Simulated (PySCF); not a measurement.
**C₃H₁₀AsNSi: NMR shifts at several levels of theory**

How much do the NMR shifts of C₃H₁₀AsNSi (`C=CC[Si@@H](N)[AsH2]`) depend on the level of theory, and what does each level cost?

Computed with PySCF 2.14.0, with density-fitted response routines of our own, on a single molecule in the gas phase. Atoms are numbered from 0 throughout.

### 1 The molecule as given

16 atoms, charge 0, multiplicity 1; geometry from: GFN2-xTB.

Bonds of the start (Å): C0–C1 1.32, C1–C2 1.48, C2–Si3 1.92, Si3–N4 1.73, Si3–As5 2.32, C0–H6 1.08, C0–H7 1.08, C1–H8 1.08, C2–H9 1.09, C2–H10 1.09, Si3–H11 1.49, N4–H12 1.01, N4–H13 1.01, As5–H14 1.50, As5–H15 1.51.

### 2 Relaxing the molecule at PBE0-D3(BJ)/def2-SVP

The job: settings as JSON, then the geometry in Å.

```
{"job": {"xc": "PBE0", "basis": "def2-SVP", "d3": "d3bj", "grid": 1, "kind": "geom"}, "charge": 0, "multiplicity": 1}
C      0.741133     2.195003     0.373934
C      1.309267     1.015857     0.168374
C      0.951308     0.105035    -0.942905
Si    -0.503230    -1.017018    -0.383640
N      0.160604    -2.095812     0.795356
As    -2.054458     0.281514     0.760825
H      1.005888     2.821208     1.208701
H      0.020823     2.601671    -0.322407
H      2.041573     0.639489     0.870909
H      1.805893    -0.497892    -1.241283
H      0.618123     0.676144    -1.809177
H     -0.974623    -1.711993    -1.610778
H      0.962915    -2.656617     0.556047
H     -0.477874    -2.641649     1.352764
H     -2.455748     1.003451    -0.491256
H     -3.159192    -0.709447     0.505574
```

Started as:

```console
OMP_NUM_THREADS=1 python probes_run.py task.json out
```

One launch serves the whole session: the jobs run in the order shown.

Standard output:

```text
step   0  E = -2699.38025708  max force = 0.022761
step   1  E = -2699.38493106  max force = 0.004069
step   2  E = -2699.38527859  max force = 0.001177
step   3  E = -2699.38542441  max force = 0.001188
step   4  E = -2699.38556669  max force = 0.002192
step   5  E = -2699.38563077  max force = 0.002010
step   6  E = -2699.38568003  max force = 0.001098
step   7  E = -2699.38572422  max force = 0.000419
step   8  E = -2699.38573900  max force = 0.000474
step   9  E = -2699.38575631  max force = 0.000536
step  10  E = -2699.38577295  max force = 0.000667
step  11  E = -2699.38577988  max force = 0.001108
step  12  E = -2699.38579803  max force = 0.001001
step  13  E = -2699.38583349  max force = 0.000554
step  14  E = -2699.38585619  max force = 0.000406
step  15  E = -2699.38589668  max force = 0.000495
step  16  E = -2699.38593527  max force = 0.000622
step  17  E = -2699.38592155  max force = 0.000666
step  18  E = -2699.38592883  max force = 0.000478
step  19  E = -2699.38595726  max force = 0.000655
step  20  E = -2699.38601848  max force = 0.001132
step  21  E = -2699.38615705  max force = 0.001369
step  22  E = -2699.38627884  max force = 0.002521
step  23  E = -2699.38619917  max force = 0.001245
step  24  E = -2699.38638209  max force = 0.000794
step  25  E = -2699.38648575  max force = 0.000941
step  26  E = -2699.38653691  max force = 0.000557
step  27  E = -2699.38658346  max force = 0.000603
step  28  E = -2699.38662770  max force = 0.000715
step  29  E = -2699.38665738  max force = 0.000823
step  30  E = -2699.38669363  max force = 0.000842
step  31  E = -2699.38672525  max force = 0.000892
step  32  E = -2699.38676365  max force = 0.001004
step  33  E = -2699.38679423  max force = 0.000613
step  34  E = -2699.38680502  max force = 0.000261
optimisation converged
```

Run time: 7.7 min. Hardware: 1 thread, shared host.

Step by step: (not every step is listed)

| step | energy from step 0 (eV) | largest force component (eV/Å) |
| --- | --- | --- |
| 0 | 0.0000 | 1.1704 |
| 1 | -0.1272 | 0.2092 |
| 2 | -0.1366 | 0.0605 |
| 3 | -0.1406 | 0.0611 |
| 4 | -0.1445 | 0.1127 |
| 5 | -0.1462 | 0.1034 |
| 6 | -0.1476 | 0.0565 |
| 7 | -0.1488 | 0.0215 |
| 8 | -0.1492 | 0.0244 |
| 10 | -0.1501 | 0.0343 |
| 12 | -0.1508 | 0.0515 |
| 14 | -0.1524 | 0.0209 |
| 16 | -0.1545 | 0.0320 |
| 18 | -0.1543 | 0.0246 |
| 20 | -0.1568 | 0.0582 |
| 22 | -0.1639 | 0.1296 |
| 24 | -0.1667 | 0.0408 |
| 26 | -0.1709 | 0.0286 |
| 28 | -0.1734 | 0.0368 |
| 29 | -0.1742 | 0.0423 |
| 30 | -0.1751 | 0.0433 |
| 31 | -0.1760 | 0.0459 |
| 32 | -0.1771 | 0.0516 |
| 33 | -0.1779 | 0.0315 |
| 34 | -0.1782 | 0.0134 |

Distances of close pairs at the start and the end, largest changes first:

| bond | before (Å) | after (Å) | change (Å) |
| --- | --- | --- | --- |
| Si3–As5 | 2.324 | 2.370 | +0.046 |
| As5–H14 | 1.500 | 1.525 | +0.025 |
| As5–H15 | 1.506 | 1.526 | +0.020 |
| C2–Si3 | 1.920 | 1.903 | -0.017 |
| C2–H9 | 1.088 | 1.105 | +0.017 |
| C0–H6 | 1.077 | 1.093 | +0.016 |
| C1–H8 | 1.082 | 1.098 | +0.016 |
| C0–H7 | 1.081 | 1.095 | +0.014 |

The final coordinates are the input of the step that follows.

| at the end point | value |
| --- | --- |
| point group (found at 0.08 Å tolerance) | C1 |
| rotational constants (GHz, main isotopes) | 1.975, 1.340, 0.928 |
| dipole moment (D) | 1.80 |

### 3 Shielding tensors: PBE0/STO-3G

The job: settings as JSON, then the geometry in Å.

```
{"job": {"kind": "nmr", "xc": "PBE0", "basis": "STO-3G", "pop": true}, "charge": 0, "multiplicity": 1}
C      0.492805     2.314534     0.735372
C      1.064261     1.135148     0.472169
C      0.918571     0.359017    -0.790622
Si    -0.260286    -1.116345    -0.557099
N      0.247702    -2.309636     0.587639
As    -2.284788    -0.245271     0.314555
H      0.604694     2.797000     1.709373
H     -0.105067     2.840700    -0.016268
H      1.649590     0.651473     1.265280
H      1.889161    -0.047868    -1.126254
H      0.520217     0.985592    -1.606725
H     -0.396464    -1.806024    -1.878429
H      0.954166    -3.000343     0.364223
H      0.200696    -2.124125     1.582427
H     -2.372626     0.824014    -0.769681
H     -3.126718    -1.230909    -0.489887
```

With the program's defaults for keys left out, this is: GIAO PBE0/STO-3G NMR shielding, non-relativistic, gas phase.

Standard output:

```text
coarse grid: 59128 points
cycle   1  E = -2668.9624133075  dE = -2.297e+00  |g| = 6.728e-01  |ddm| = 4.830e+00
cycle   2  E = -2669.0406366040  dE = -7.822e-02  |g| = 5.394e-01  |ddm| = 2.159e+00
cycle   3  E = -2669.1538699821  dE = -1.132e-01  |g| = 7.003e-02  |ddm| = 1.018e+00
cycle   4  E = -2669.1550662250  dE = -1.196e-03  |g| = 3.812e-02  |ddm| = 1.392e-01
cycle   5  E = -2669.1554887890  dE = -4.226e-04  |g| = 1.043e-02  |ddm| = 5.488e-02
cycle   6  E = -2669.1555233291  dE = -3.454e-05  |g| = 1.534e-03  |ddm| = 1.531e-02
cycle   7  E = -2669.1555240948  dE = -7.657e-07  |g| = 3.716e-04  |ddm| = 2.824e-03
final grid: 123336 points
cycle   8  E = -2669.1554620194  dE = -2.046e-08  |g| = 3.392e-04  |ddm| = 1.201e-03
cycle   9  E = -2669.1554620238  dE = -4.437e-09  |g| = 3.296e-04  |ddm| = 9.843e-04
cycle  10  E = -2669.1554620577  dE = -3.389e-08  |g| = 5.052e-05  |ddm| = 4.799e-04
cycle  11  E = -2669.1554620585  dE = -7.881e-10  |g| = 9.320e-06  |ddm| = 6.869e-05
converged SCF energy = -2669.1554620585

GIAO shielding tensors (ppm)
atom      isotropic    diamagn.    paramagn.     s11        s22        s33       span
  0 C      131.522     253.945    -122.423     41.225    142.639    210.703    169.477
  1 C      120.713     254.064    -133.350     27.889    121.269    212.982    185.094
  2 C      215.698     248.390     -32.692    204.537    213.449    229.108     24.571
  3 Si     522.681     870.445    -347.764    468.925    521.046    578.071    109.146
  4 N      331.772     312.481      19.292    289.543    305.419    400.355    110.811
  5 As    2514.771    2855.525    -340.755   2462.665   2475.764   2605.883    143.217
  6 H       27.562      30.460      -2.898     24.349     26.438     31.900      7.551
  7 H       27.843      32.672      -4.829     23.639     27.033     32.858      9.219
  8 H       27.356      32.881      -5.524     24.717     27.234     30.118      5.401
  9 H       31.480      31.484      -0.004     26.213     28.213     40.013     13.800
 10 H       31.477      33.558      -2.081     27.678     28.392     38.360     10.681
 11 H       30.082      32.232      -2.150     26.465     26.744     37.037     10.571
 12 H       34.179      30.960       3.219     24.400     29.719     48.418     24.017
 13 H       34.207      31.887       2.320     24.311     32.501     45.810     21.499
 14 H       32.290      34.010      -1.720     24.326     28.716     43.828     19.501
 15 H       32.131      31.192       0.939     24.579     26.951     44.864     20.285
```

Run time: 6.3 s. Hardware: 1 thread, shared host.

Shifts follow as δ = σ(reference) − σ, with reference shieldings (ppm) from runs at the same level and on the same kind of geometry: ¹H TMS 32.60, ¹³C TMS 234.7, ²⁹Si TMS 517.6, ¹⁵N NH3 294.7, ⁷⁵As AsH3 2462. The references are single molecules in the gas phase, so shifts against H2O, NH3, PH3, H3PO4 or CFCl3 are not on the usual liquid scales and can be off by tens of ppm. Shifts against hydride references such as AlH4− lie on their own scale. Atoms listed in one row are averaged.

| atoms | environment | σ (ppm) | δ (ppm) |
| --- | --- | --- | --- |
| C1 | alkene CH | 120.7 | 114.0 |
| C0 | terminal =CH2 carbon | 131.5 | 103.2 |
| C2 | allylic sp3 CH2 bonded to Si | 215.7 | 19.0 |
| H8 | hydrogen on an alkene CH | 27.36 | 5.25 |
| H6 | hydrogen on a terminal =CH2 carbon | 27.56 | 5.04 |
| H7 | hydrogen on a terminal =CH2 carbon | 27.84 | 4.76 |
| H11 | hydrogen on a silicon bonded to C, As, N | 30.08 | 2.52 |
| H10 | hydrogen on an allylic sp3 CH2 bonded to Si | 31.48 | 1.13 |
| H9 | hydrogen on an allylic sp3 CH2 bonded to Si | 31.48 | 1.13 |
| H14, H15 | hydrogen on an arsenic bonded to Si | 32.21 | 0.39 |
| H12, H13 | hydrogen on a nitrogen bonded to Si | 34.19 | -1.59 |
| Si3 | silicon bonded to C, As, N, H | 522.7 | -5.1 |
| N4 | nitrogen bonded to Si, 2 H | 331.8 | -37.1 |
| As5 | arsenic bonded to Si, 2 H | 2515 | -53 |

Charges from the same density, by scheme (e):

| atoms | Mulliken | IAO | Hirshfeld | ESP fit |
| --- | --- | --- | --- | --- |
| C0 | -0.18 | -0.28 | -0.08 | -0.37 |
| C1 | -0.09 | -0.14 | -0.03 | 0.01 |
| C2 | -0.31 | -0.50 | -0.10 | -0.34 |
| Si3 | 0.67 | 0.73 | 0.42 | 0.69 |
| N4 | -0.59 | -0.69 | -0.32 | -0.81 |
| As5 | 0.05 | 0.12 | -0.01 | -0.32 |

Mayer bond orders: C0–C1 1.95, C1–C2 1.04, C2–Si3 0.81, Si3–N4 0.93, Si3–As5 0.90.

### 4 Nuclear shieldings: PBE0/6-31G

Same as in step 3 but for these lines:

```diff
@@ -1,2 +1,2 @@
-{"job": {"kind": "nmr", "xc": "PBE0", "basis": "STO-3G", "pop": true}, "charge": 0, "multiplicity": 1}
+{"job": {"kind": "nmr", "xc": "PBE0", "basis": "6-31G", "pop": true}, "charge": 0, "multiplicity": 1}
 C      0.492805     2.314534     0.735372
```

Level: GIAO PBE0/6-31G NMR shielding, non-relativistic, gas phase.

Standard output:

```text
coarse grid: 59128 points
cycle   1  E = -2699.3221761875  dE = -2.887e-01  |g| = 5.195e-01  |ddm| = 3.649e+00
cycle   2  E = -2699.2957682971  dE =  2.641e-02  |g| = 6.247e-01  |ddm| = 1.248e+00
cycle   3  E = -2699.3896308186  dE = -9.386e-02  |g| = 6.805e-02  |ddm| = 7.075e-01
cycle   4  E = -2699.3906854899  dE = -1.055e-03  |g| = 2.300e-02  |ddm| = 9.949e-02
cycle   5  E = -2699.3908113105  dE = -1.258e-04  |g| = 5.130e-03  |ddm| = 2.929e-02
cycle   6  E = -2699.3908174615  dE = -6.151e-06  |g| = 2.700e-03  |ddm| = 8.631e-03
final grid: 123336 points
cycle   7  E = -2699.3907858271  dE =  3.854e-06  |g| = 4.603e-03  |ddm| = 7.273e-03
cycle   8  E = -2699.3907730931  dE =  1.273e-05  |g| = 8.191e-03  |ddm| = 1.249e-02
cycle   9  E = -2699.3907916806  dE = -1.859e-05  |g| = 2.040e-04  |ddm| = 7.979e-03
cycle  10  E = -2699.3907916896  dE = -8.996e-09  |g| = 2.957e-05  |ddm| = 2.601e-04
cycle  11  E = -2699.3907916899  dE = -2.228e-10  |g| = 7.542e-06  |ddm| = 3.976e-05
converged SCF energy = -2699.3907916899

GIAO shielding tensors (ppm)
atom      isotropic    diamagn.    paramagn.     s11        s22        s33       span
  0 C       85.891     256.691    -170.801    -14.833    102.088    170.416    185.249
  1 C       69.041     254.189    -185.148    -42.900     70.633    179.389    222.289
  2 C      168.729     254.655     -85.926    156.652    171.874    177.661     21.008
  3 Si     427.424     880.508    -453.084    380.661    430.721    470.890     90.229
  4 N      264.789     325.514     -60.724    231.853    261.699    300.815     68.962
  5 As    2122.622    2873.684    -751.063   1998.301   2083.776   2285.788    287.487
  6 H       27.172      29.551      -2.379     23.869     26.597     31.049      7.180
  7 H       27.217      31.854      -4.637     23.016     26.810     31.825      8.809
  8 H       26.430      30.975      -4.545     23.858     26.160     29.271      5.413
  9 H       30.785      31.547      -0.763     26.580     28.759     37.015     10.435
 10 H       31.255      33.055      -1.800     28.358     28.926     36.482      8.124
 11 H       27.460      30.690      -3.231     24.111     24.785     33.483      9.372
 12 H       33.094      30.839       2.255     24.645     27.610     47.026     22.381
 13 H       33.213      31.466       1.747     24.938     30.780     43.921     18.984
 14 H       30.753      30.718       0.035     23.058     26.880     42.321     19.263
 15 H       30.475      29.644       0.831     23.559     25.221     42.644     19.086
```

Wall time 13 s (1 thread, shared host).

Key values: δ C1 130.5, C0 113.6, C2 30.8, Si3 17.3, H8 6.18, H6 5.44 ppm.

### 5 NMR shieldings: PBE0/6-31G*

Same as in step 4 but for these lines:

```diff
@@ -1,2 +1,2 @@
-{"job": {"kind": "nmr", "xc": "PBE0", "basis": "6-31G", "pop": true}, "charge": 0, "multiplicity": 1}
+{"job": {"kind": "nmr", "xc": "PBE0", "basis": "6-31G*", "pop": true}, "charge": 0, "multiplicity": 1}
 C      0.492805     2.314534     0.735372
```

Method: GIAO PBE0/6-31G* NMR shielding, non-relativistic, gas phase.

Standard output:

```text
coarse grid: 59128 points
cycle   1  E = -2699.4796285846  dE = -3.606e-01  |g| = 5.172e-01  |ddm| = 3.552e+00
cycle   2  E = -2699.4592051781  dE =  2.042e-02  |g| = 5.925e-01  |ddm| = 1.043e+00
cycle   3  E = -2699.5439286121  dE = -8.472e-02  |g| = 7.074e-02  |ddm| = 5.948e-01
cycle   4  E = -2699.5449557090  dE = -1.027e-03  |g| = 2.318e-02  |ddm| = 8.549e-02
cycle   5  E = -2699.5450877742  dE = -1.321e-04  |g| = 6.112e-03  |ddm| = 2.852e-02
cycle   6  E = -2699.5450960818  dE = -8.308e-06  |g| = 1.818e-03  |ddm| = 7.952e-03
final grid: 123336 points
cycle   7  E = -2699.5450668160  dE =  1.668e-06  |g| = 3.101e-03  |ddm| = 4.699e-03
cycle   8  E = -2699.5450611062  dE =  5.710e-06  |g| = 5.548e-03  |ddm| = 7.807e-03
cycle   9  E = -2699.5450694365  dE = -8.330e-06  |g| = 1.436e-04  |ddm| = 4.974e-03
cycle  10  E = -2699.5450694429  dE = -6.368e-09  |g| = 1.709e-05  |ddm| = 1.835e-04
cycle  11  E = -2699.5450694430  dE = -6.958e-11  |g| = 3.757e-06  |ddm| = 1.865e-05
converged SCF energy = -2699.5450694430

GIAO shielding tensors (ppm)
atom      isotropic    diamagn.    paramagn.     s11        s22        s33       span
  0 C       83.454     257.564    -174.111    -15.803    100.313    165.851    181.654
  1 C       66.627     254.341    -187.714    -42.774     69.232    173.423    216.196
  2 C      163.013     252.788     -89.775    152.386    166.044    170.607     18.222
  3 Si     405.632     881.468    -475.836    365.029    404.988    446.881     81.852
  4 N      252.317     321.150     -68.833    222.670    253.024    281.256     58.586
  5 As    2038.468    2878.787    -840.320   1904.939   2013.851   2196.614    291.675
  6 H       26.939      29.752      -2.813     23.774     26.272     30.771      6.997
  7 H       26.946      32.272      -5.325     22.886     26.561     31.393      8.507
  8 H       25.963      31.301      -5.337     23.388     25.885     28.617      5.229
  9 H       30.168      30.565      -0.397     26.759     28.312     35.434      8.674
 10 H       30.630      32.565      -1.935     28.452     28.709     34.729      6.277
 11 H       26.303      29.947      -3.645     23.645     23.989     31.275      7.630
 12 H       32.009      29.322       2.687     24.501     27.120     44.407     19.906
 13 H       32.115      30.840       1.276     24.745     30.231     41.369     16.624
 14 H       30.138      30.769      -0.631     22.435     26.138     41.841     19.406
 15 H       29.861      28.523       1.338     22.852     24.512     42.220     19.368
```

Run time: 20 s. Hardware: 1 thread, shared host.

In short: δ C1 127.5, C0 110.7, C2 31.1, Si3 12.5, H8 6.00, H11 5.66 ppm.

[end of part 1 of 2]
